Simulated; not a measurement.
# Co3Si: a trial structure relaxed

Aim: relax a trial structure of Co3Si and see where it ends.

Computed with an electronic-structure code (DFT PBE, scalar-relativistic, plane waves, PAW, unless a step's input says otherwise).

**1. The system as given**

The structure is trigonal, space group R-3m (No. 166). The conventional cell has a = 4.244 Å, b = 4.244 Å, c = 10.609 Å, α = 90.00°, β = 90.00°, γ = 120.00°. Co (site symmetry 2/m) is surrounded by 4 Co at 2.12 Å and 2 Si at 2.15 Å. Si (site symmetry -3m) is surrounded by 6 Co at 2.15 Å.

Structure file:

```cif
data_structure
_symmetry_space_group_name_H-M 'P 1'
_symmetry_Int_Tables_number 1
_cell_length_a 4.3022
_cell_length_b 4.3022
_cell_length_c 4.3022
_cell_angle_alpha 59.104
_cell_angle_beta 59.104
_cell_angle_gamma 59.104
_cell_volume 55.16
loop_
_atom_site_label
_atom_site_type_symbol
_atom_site_fract_x
_atom_site_fract_y
_atom_site_fract_z
_atom_site_occupancy
Co1 Co 0.50000 0.50000 0.00000 1
Co2 Co 0.00000 0.50000 0.50000 1
Co3 Co 0.50000 0.00000 0.50000 1
Si1 Si 0.50000 0.50000 0.50000 1
```

A structure generator made this guess: random cell by space group and Wyckoff sites (R-3m, No. 166). The dimensions are guesses.

**2. The guess as it stands, on a coarse mesh**

input.yaml reads:

```yaml
crystal:
  lattice:
    - [2.12189963, 1.22507932, 3.53631196]
    - [-2.12189963, 1.22507932, 3.53631196]
    - [0.0, -2.45015864, 3.53631196]
  atoms:
    - { symbol: Co, position: [0.5, 0.5, 0.0], spin: 3.0 }
    - { symbol: Co, position: [0.0, 0.5, 0.5], spin: 3.0 }
    - { symbol: Co, position: [0.5, 0.0, 0.5], spin: 3.0 }
    - { symbol: Si, position: [0.5, 0.5, 0.5] }
basis:
  ecutwfc: 420
kpoints:
  mp_grid: { grid: [6, 6, 6] }
hamiltonian:
  xc: pbe
scf:
  occupations: { method: gaussian, width: 0.1 }
  lower_state_search: "off"
output:
  forces: true
  stress: true
  eigenvalues: true
  populations: true
magnetization:
  spin_polarized: true
```

Launch:

```
> dft run input.yaml --threads 1 --pin off --max-ram 2560MiB --backend cpu --events-out ev --progress --plain --runs-dir out
```

Standard output (excerpt; [...] marks lines left out):

```text
[...]
SCF converged after 13 iterations
Magnetization: 3.3200 μB (29.1600 up, 25.8400 down)
Absolute magnetization: 3.6734 μB (∫|ρ↑−ρ↓|, with the PAW one-centre terms)
Spin contamination: 0.0690 ħ² per cell (⟨S²⟩ above its minimum at these occupations)
Per-site moments (μB) at R_I (Å): [(1.1335410191651052, 0.8752835964555232), (1.1335410191651059, 0.8752835964555232), (1.1335410191651065, 0.8752835964555232), (-0.03182643751163293, 0.8873252697993272)]
Free energy (F): -16009.398597 eV
[...]
E sigma→0 (E₀):  -16009.391306 eV
Entropy (-TS):   -0.014581 eV (-3.645 meV/atom)
Fermi energy:    12.638147 eV
[...]
--- Forces (eV/Å), atoms counted from 1 ---
  atom   1  Co     0.00000000     0.00000000    -0.00000000
  atom   2  Co     0.00000000     0.00000000    -0.00000000
  atom   3  Co    -0.00000000    -0.00000000    -0.00000000
  atom   4  Si     0.00000000     0.00000000    -0.00000000
[...]
--- Stress (GPa, compression-positive) ---
       43.218472       0.000000       0.000000
        0.000000      43.218472      -0.000000
        0.000000       0.000000      44.122351
  P = ⅓ Tr σ = 43.5198 GPa (435.198 kbar)
--- Band table (eV; the first three rows and the last of 64) ---
[...]
--- Löwdin populations: 4 sites ---
  site symbol       q [e]    m [muB]
     0     Co     16.7235     1.1553
     1     Co     16.7235     1.1553
     2     Co     16.7235     1.1553
     3     Si      4.3371    -0.0635
  spilling = 0.008954 (of n_electrons = 55.000000)
```

Run time: 13 s. Hardware: 1 thread of Intel Xeon Platinum 8259CL at 2.50GHz (Skylake/Cascade Lake), shared host; peak memory 0.47 GiB.

By site:

| atom | moment in the atom's sphere (μB) | Löwdin electrons |
| --- | --- | --- |
| Co1 | 1.13 | 16.72 |
| Co2 | 1.13 | 16.72 |
| Co3 | 1.13 | 16.72 |
| Si4 | -0.03 | 4.34 |

The Löwdin counts miss 0.49 of the 55 electrons, which the atomic orbitals do not span, so they are no charges.

Read-out: pressure 43.5 GPa, largest force 0.00 eV/Å, gap on this mesh none (metal). A cheap, loose relaxation comes first.

**3. A loose first relaxation**

input.yaml, as its differences from that of step 2:

```diff
@@ -26 +26,6 @@
   spin_polarized: true
+relax:
+  adjacent_minimum: "off"
+  f_tol: 0.04
+  max_steps: 70
+  cell: { stress_tol: 0.4 }
```

Launch:

```
> dft run input.yaml --threads 1 --pin off --max-ram 2560MiB --backend cpu --events-out ev --progress --plain --runs-dir out
```

Standard output:

```text
Warning: RAYON_NUM_THREADS=1 ignored (pool sized by the plan → 1); use --threads N
Engine: dft, x86_64-unknown-linux-gnu
Pseudopotentials: kind: paw
Pseudopotential: Co, paw, valence charge 17, recommended cutoff 420 eV (normal), Co.paw
Pseudopotential: Si, paw, valence charge 4, recommended cutoff 420 eV (normal), Si.paw
Functional definition: PBE
  parameter kappa = 0.804
  parameter beta = 0.06672455060314922
  exchange = pbe_x(kappa = kappa, mu = beta*pi^2/3)
  correlation = pbe_c(beta = beta)
Crystal: 4 atoms, lattice volume = 55.156 Å³
Basis set: ecut = 420 eV, 1067 PW (Γ), exchange–correlation on 60×60×60 points (8 copies of the dense FFT grid, shifted against one another)
Bands: 39, of which v1, the nominal top of the filled ones, is band 28 counted from 1 (27 counted from 0)
Symmetry: 12 space group operations
Space group: R-3m (ITA 166), of the structure as read, at distance tolerance 3.8e-5 Å
Magnetic group: BNS 166.97 (UNI 1327), of the structure as read, at distance tolerance 3.8e-5 Å
k-points: 32 of 216
Non-local potential: Co, projectors of the file, l = 0: 3, l = 1: 2, l = 2: 3, l = 3: 1
Non-local potential: Si, projectors of the file, l = 0: 2, l = 1: 2, l = 2: 2
PAW form: soft (Blöchl's): semilocal exchange-correlation on the pseudo side does not see the compensation charge
PAW one-centre angular grid: Co, 590 points (default); XC on 64 Gauss nodes
PAW one-centre angular grid: Si, 110 points (default); XC on 64 Gauss nodes
Initial density: superposition of atomic densities (chi_scale 0.1, normalization cell)
Starting moments: Σ|m| = 9 μB on 3 of 4 sites
Initial wavefunctions: pseudopotential atomic-orbital guess
Functional: x = pbe(κ = 0.804, μ = 0.2195149727645171), c = pbe(β = 0.06672455060314922)
SCF iter   1: F=—  HF=-16009.250398 eV  |F-HF|=—  |Δ(HF+E_count)|=         —  Δρ=1.67e-1 (↑9.81e-2 ↓1.67e-1)  dr2=5.79e0  dr2_m=8.54e0  M=4.443 μB ∫|m|=4.872 μB  β_m=0.30  ethr=3.10e-3  ⟨swp⟩=6.4  Hψ=10783  notcnv=0  defer=20
preconditioner: auto → Kerker (q_TF=auto, 2.727 Å⁻¹)  [metal: Δε(μ)=0.026 eV  Ē_g=10.076 eV  σ=0.100 eV  W_gap=0.14  n_scr=14 (ndim 8)  ℏωp=27.8 eV  f_vac=0.000  D(μ)=3.64/eV (n_scr^D=44)]
spin=Collinear: Kerker preconditioning applied to the charge; magnetization (m = ρ↑ − ρ↓) channel mixes plain (no charge-response kernel on spin).
SCF iter   2: F=—  HF=-16008.713647 eV  |F-HF|=—  |Δ(HF+E_count)|=   5.37e-1  Δρ=1.25e-1 (↑1.24e-1 ↓1.25e-1)  dr2=1.98e0  dr2_m=7.63e0  M=4.674 μB ∫|m|=5.159 μB  β_m=0.30  ethr=3.10e-3  ⟨swp⟩=2.8  Hψ=4258  notcnv=0  defer=294
Mixer restart at iter 2: flushing history
spin-set hold released at iteration 2 (the charge has settled, or the pull on large starting moments outlasts its swing): the magnetisation degrees of freedom join the quasi-Newton model from the next iteration; the mixer history was flushed
SCF iter   3: F=—  HF=-16009.047803 eV  |F-HF|=—  |Δ(HF+E_count)|=   3.34e-1  Δρ=1.02e-1 (↑9.38e-2 ↓1.02e-1)  dr2=1.53e0  dr2_m=4.67e0  M=4.419 μB ∫|m|=4.906 μB  β_m=0.60  ethr=3.10e-3  ⟨swp⟩=1.5  Hψ=2278  notcnv=0  defer=294
SCF iter   4: F=—  HF=-16009.508065 eV  |F-HF|=—  |Δ(HF+E_count)|=   4.60e-1  Δρ=4.35e-2 (↑4.35e-2 ↓1.44e-2)  dr2=8.92e-1  dr2_m=1.24e-1  M=3.437 μB ∫|m|=3.943 μB  β_m=0.48  ethr=2.78e-3  ⟨swp⟩=2.5  Hψ=3966  notcnv=0  defer=296
SCF iter   5: F=—  HF=-16009.375876 eV  |F-HF|=—  |Δ(HF+E_count)|=   1.32e-1  Δρ=1.00e-2 (↑1.00e-2 ↓5.90e-3)  dr2=5.96e-2  dr2_m=2.05e-2  M=3.321 μB ∫|m|=3.767 μB  β_m=0.74  ethr=1.62e-3  ⟨swp⟩=2.7  Hψ=4020  notcnv=0  defer=312
SCF iter   6: F=—  HF=-16009.393836 eV  |F-HF|=—  |Δ(HF+E_count)|=   1.80e-2  Δρ=6.09e-3 (↑5.16e-3 ↓6.09e-3)  dr2=3.99e-2  dr2_m=1.77e-3  M=3.314 μB ∫|m|=3.699 μB  β_m=0.87  ethr=1.08e-4  ⟨swp⟩=2.4  Hψ=3959  notcnv=0  defer=309
SCF iter   7: F=—  HF=-16009.397658 eV  |F-HF|=—  |Δ(HF+E_count)|=   3.82e-3  Δρ=1.51e-3 (↑1.51e-3 ↓1.16e-3)  dr2=2.86e-3  dr2_m=4.12e-4  M=3.324 μB ∫|m|=3.679 μB  β_m=0.91  ethr=7.26e-5  ⟨swp⟩=2.5  Hψ=3809  notcnv=0  defer=309
SCF iter   8: F=—  HF=-16009.398709 eV  |F-HF|=—  |Δ(HF+E_count)|=   1.05e-3  Δρ=1.76e-3 (↑1.76e-3 ↓1.15e-3)  dr2=3.55e-3  dr2_m=5.31e-5  M=3.317 μB ∫|m|=3.664 μB  β_m=0.91  ethr=5.21e-6  ⟨swp⟩=2.1  Hψ=3630  notcnv=0  defer=309
SCF iter   9: F=—  HF=-16009.398575 eV  |F-HF|=—  |Δ(HF+E_count)|=   1.34e-4  Δρ=3.64e-4 (↑3.64e-4 ↓2.52e-4)  dr2=1.78e-4  dr2_m=7.24e-6  M=3.319 μB ∫|m|=3.670 μB  β_m=0.83  ethr=5.21e-6  ⟨swp⟩=2.1  Hψ=2816  notcnv=0  defer=309
SCF iter  10: F=—  HF=-16009.398579 eV  |F-HF|=—  |Δ(HF+E_count)|=   3.68e-6  Δρ=2.40e-4 (↑7.99e-5 ↓2.40e-4)  dr2=2.62e-5  dr2_m=3.87e-6  M=3.320 μB ∫|m|=3.672 μB  β_m=0.91  ethr=3.23e-7  ⟨swp⟩=2.0  Hψ=3057  notcnv=0  defer=309
SCF iter  11: F=—  HF=-16009.398597 eV  |F-HF|=—  |Δ(HF+E_count)|=   1.77e-5  Δρ=3.00e-5 (↑3.00e-5 ↓2.96e-5)  dr2=2.21e-7  dr2_m=3.49e-7  M=3.320 μB ∫|m|=3.673 μB  β_m=0.92  ethr=4.76e-8  ⟨swp⟩=2.2  Hψ=3113  notcnv=0  defer=309
SCF iter  12: F=—  HF=-16009.398597 eV  |F-HF|=—  |Δ(HF+E_count)|=   3.40e-7  Δρ=1.90e-5 (↑1.90e-5 ↓8.84e-6)  dr2=2.40e-7  dr2_m=1.62e-8  M=3.320 μB ∫|m|=3.673 μB  β_m=0.93  ethr=1.82e-10  ⟨swp⟩=10.6  Hψ=12408  notcnv=0
iter 13 did not close the SCF: its close was put off until two iterations running show no level that it waits for move by more than its bar (scf_convergence_deferred on its scf_iter line)
SCF iter  13: F=-16009.398597 eV  HF=-16009.398597 eV  |F-HF|=1.75e-9  |Δ(HF+E_count)|=   4.28e-9  Δρ=1.78e-6 (↑1.13e-6 ↓1.78e-6)  dr2=3.39e-9  dr2_m=2.22e-10  M=3.320 μB ∫|m|=3.673 μB  β_m=0.96  ethr=1.82e-10  ⟨swp⟩=2.7  Hψ=7650  notcnv=0
SCF iter  14: F=-16009.398597 eV  HF=-16009.398597 eV  |F-HF|=4.00e-11  |Δ(HF+E_count)|=   2.72e-9  Δρ=5.82e-7 (↑5.82e-7 ↓5.39e-7)  dr2=6.08e-10  dr2_m=7.83e-12  M=3.320 μB ∫|m|=3.673 μB  ethr=6.17e-12  ⟨swp⟩=1.5  Hψ=6045  notcnv=0
SCF 1 converged in 14 iterations: F = -16009.398597 eV  dr2 = 6.08e-10
relax step   1: F+E_penalty+E_count = -16009.39859691 eV  Δ(F+E_penalty+E_count) = +0.000e0 eV  max|allowed force component| = 1.262e-29 eV/Å  Δτ_max = 0.0000 Å  P = +43.520 GPa  Ω = 55.156 Å³  (14 SCF iters, dr2 threshold 1.00e-7 eV, accepted)
[... from here on, the SCF cycles and remarks between the steps are left out ...]
relax step   2: F+E_penalty+E_count = -16010.65159249 eV  Δ(F+E_penalty+E_count) = -1.253e0 eV  max|allowed force component| = 1.956e-28 eV/Å  Δτ_max = 0.0000 Å  P = +16.422 GPa  Ω = 62.173 Å³  energy of the carried Pulay correction = -5.819e-3 eV  (11 SCF iters, dr2 threshold 4.00e-7 eV, accepted)
relax step   3: F+E_penalty+E_count = -16010.95739759 eV  Δ(F+E_penalty+E_count) = -3.058e-1 eV  max|allowed force component| = 1.473e-28 eV/Å  Δτ_max = 0.0000 Å  P = +3.454 GPa  Ω = 67.355 Å³  energy of the carried Pulay correction = -9.687e-3 eV  (9 SCF iters, dr2 threshold 4.00e-7 eV, accepted)
relax step   4: F+E_penalty+E_count = -16010.97472861 eV  Δ(F+E_penalty+E_count) = -1.733e-2 eV  max|allowed force component| = 6.728e-29 eV/Å  Δτ_max = 0.0000 Å  P = -0.338 GPa  Ω = 69.318 Å³  energy of the carried Pulay correction = -1.108e-2 eV  (9 SCF iters, dr2 threshold 4.00e-7 eV, accepted)
relax step   5: F+E_penalty+E_count = -16011.05231135 eV  Δ(F+E_penalty+E_count) = -7.758e-2 eV  max|allowed force component| = 2.277e-28 eV/Å  Δτ_max = 0.0000 Å  P = +2.102 GPa  Ω = 69.318 Å³  stress off target by 2.13e0 GPa  SCF on the basis re-selected at this cell (its energy is not comparable with the rows above)  (9 SCF iters)
relax step   6: F+E_penalty+E_count = -16011.06094389 eV  Δ(F+E_penalty+E_count) = -8.633e-3 eV  max|allowed force component| = 9.256e-29 eV/Å  Δτ_max = 0.0000 Å  P = +0.396 GPa  Ω = 70.532 Å³  energy of the carried Pulay correction = -7.820e-4 eV  (8 SCF iters, dr2 threshold 4.00e-7 eV, accepted)
relax step   7: F+E_penalty+E_count = -16011.06118969 eV  Δ(F+E_penalty+E_count) = -2.458e-4 eV  max|allowed force component| = 2.438e-28 eV/Å  Δτ_max = 0.0000 Å  P = +0.008 GPa  Ω = 70.838 Å³  energy of the carried Pulay correction = -1.014e-3 eV  (8 SCF iters, dr2 threshold 4.00e-7 eV, accepted)
relax step   8: F+E_penalty+E_count = -16011.06210759 eV  Δ(F+E_penalty+E_count) = -9.179e-4 eV  max|allowed force component| = 1.683e-28 eV/Å  Δτ_max = 0.0000 Å  P = -0.008 GPa  Ω = 70.838 Å³  stress off target by 6.33e-2 GPa  SCF on the basis re-selected at this cell (its energy is not comparable with the rows above)  (8 SCF iters)
basis re-selected at this cell: Δ(F+E_penalty+E_count) = -9.179e-4 eV, ΔP = -0.015 GPa vs the last step (what re-selecting the basis moved, of the pressure what is left beyond the Pulay correction that the steps carried, after the strain that the cell walked since its last selection, with what the two solves' SCF thresholds leave and, on support functions, any second-order correction that the steps lacked; it is no measure of the basis error at this ecutwfc). This SCF's stress stands 6.33e-2 GPa from its target on what of the cell is left free (relax.cell.stress_tol is 4.00e-1 GPa) and its largest allowed force component is 1.68e-28 eV/Å (relax.f_tol is 4.00e-2 eV/Å): within both
SCF converged after 8 iterations
Magnetization: 4.1528 μB (29.5764 up, 25.4236 down)
Absolute magnetization: 4.6930 μB (∫|ρ↑−ρ↓|, with the PAW one-centre terms)
Spin contamination: 0.1175 ħ² per cell (⟨S²⟩ above its minimum at these occupations)
Per-site moments (μB) at R_I (Å): [(1.4498246279885885, 0.9535457846587413), (1.4498246279885887, 0.9535457846587413), (1.4498246279885876, 0.9535457846587413), (-0.053028292530298074, 0.9623193395033499)]
Free energy (F): -16011.062108 eV
Harris-Foulkes:  -16011.062108 eV  (|F-HF|=2.04e-10)
Internal energy: -16011.037526 eV  (E = F + TS)
E sigma→0 (E₀):  -16011.049817 eV
Entropy (-TS):   -0.024581 eV (-6.145 meV/atom)
Fermi energy:    8.975637 eV
--- Per-component energies (eV) ---
  E_band       = -1201.323273
  E_kinetic    = 1403.456541
  E_local      = -13008.609350  (includes V_loc(G=0)·N_el)
  E_nonlocal   = 1397.333182
  E_hartree    = 5574.105321
  E_xc         = -528.589253
  E_vxc        = -657.252298  (∫ρ·V_xc dr)
  E_paw        = -5066.714145  (= ΣΔE_a)
  E_vpaw       = -1484.465181  (= ΣTr[D̂ρ^β])
  E_aug_tail   = 0.000225  (compensation charges beyond the density's cutoff)
  E_ewald      = -5782.020048
  E_smearing   = -0.024581  (= −TS)
  E_closure    = -0.000000  (closes the sum)
  Σ components = -16011.062108   (vs F -16011.062108, Δ=0.00e0)
--- Forces (eV/Å), atoms counted from 1 ---
  atom   1  Co     0.00000000    -0.00000000    -0.00000000
  atom   2  Co     0.00000000     0.00000000    -0.00000000
  atom   3  Co    -0.00000000     0.00000000    -0.00000000
  atom   4  Si     0.00000000     0.00000000     0.00000000
  max |Σ_I F_I| component: 9.20e-29 eV/Å
--- Stress (GPa, compression-positive) ---
       -0.043317      -0.000000       0.000000
       -0.000000      -0.043317      -0.000000
        0.000000      -0.000000       0.063325
  P = ⅓ Tr σ = -0.0078 GPa (-0.078 kbar)
--- Band table (eV; the first three rows and the last of 64) ---
  k-point 0 ↑: bands = ["-86.7866", "-86.7167", "-86.7167", "-50.5718", "-50.2189", "-50.2189", "-49.9284", "-49.9284", "-49.9050", "-49.8350", "-49.8350", "-49.8072", "-0.6378", "4.1820", "4.7947", "5.3751", "5.3751", "5.9472", "6.2198", "6.2198", "7.1558", "7.3700", "7.3700", "7.7709", "7.7709", "7.9272", "7.9370", "7.9370", "9.2475", "9.2475", "9.3191", "12.2243", "12.6050", "15.0154", "15.0154", "15.6407", "15.6407", "16.2977", "18.4197"]
[... 3 lines left out ...]
--- Relaxed structure (6 steps of the walk, 6 accepted, 2 SCFs on fresh bases) ---
  F+E_penalty+E_count = -16011.06210759 eV   max|allowed force component| = 1.683e-28 eV/Å   (the final SCF, on the basis selected at the relaxed cell)
  cell:  # Å, volume = 70.8382 Å³
    - [2.311626144627252, 1.3346179768663209, 3.8268502223950196]
    - [-2.311626144627252, 1.3346179768663209, 3.8268502223950196]
    - [7.778158002597283e-17, -2.6692359537326418, 3.8268502223950196]
  atoms:
    - { symbol: Co, position: [0.5, 0.5, 5.551115123125783e-17] }
    - { symbol: Co, position: [5.551115123125783e-17, 0.5, 0.5] }
    - { symbol: Co, position: [0.5, 5.551115123125783e-17, 0.5] }
    - { symbol: Si, position: [0.5000000000000001, 0.5000000000000001, 0.5000000000000001] }
--- Löwdin populations: 4 sites ---
  site symbol       q [e]    m [muB]
     0     Co     16.6728     1.4570
     1     Co     16.6728     1.4570
     2     Co     16.6728     1.4570
     3     Si      4.4832    -0.1098
  spilling = 0.009063 (of n_electrons = 55.000000)
```

Run time: 89 s. Hardware: 1 thread of Intel Xeon Platinum 8259CL at 2.50GHz (Skylake/Cascade Lake), shared host; peak memory 0.51 GiB.

The steps of the relaxation:

```csv
step,energy from step 1 (eV/cell),largest force component (eV/Å),pressure (GPa),volume (Å³)
1,0.0000,0.0000,43.52,55.16
2,-1.2530,0.0000,16.42,62.17
3,-1.5588,0.0000,3.45,67.36
4,-1.5761,0.0000,-0.34,69.32
5,-1.6537,0.0000,2.10,69.32
6,-1.6623,0.0000,0.40,70.53
7,-1.6626,0.0000,0.01,70.84
8,-1.6635,0.0000,-0.01,70.84
```

Step 1 is the start. Steps 5, 8 each repeat the geometry before them on a plane-wave basis chosen anew, so the energy can jump there without any move.

Lengths and angles in the start's conventional setting:

|  | before | after | change |
| --- | --- | --- | --- |
| a (Å) | 4.244 | 4.623 | +8.9 % |
| b (Å) | 4.244 | 4.623 | +8.9 % |
| c (Å) | 10.609 | 11.481 | +8.2 % |
| volume (Å³/atom) | 13.79 | 17.71 | +28.4 % |
| shortest distance (Å) | 2.122 | 2.312 | +8.9 % |
| space group (0.01 Å) | R-3m | R-3m | same |

Forces and stress were held to the start's 12 operations: a distortion of lower symmetry was not tested.

By site:

| atom | moment in the atom's sphere (μB) | Löwdin electrons |
| --- | --- | --- |
| Co1 | 1.45 | 16.67 |
| Co2 | 1.45 | 16.67 |
| Co3 | 1.45 | 16.67 |
| Si4 | -0.05 | 4.48 |

The Löwdin counts miss 0.50 of the 55 electrons, which the atomic orbitals do not span, so they are no charges.

(Part 1 of 2 ends here.)
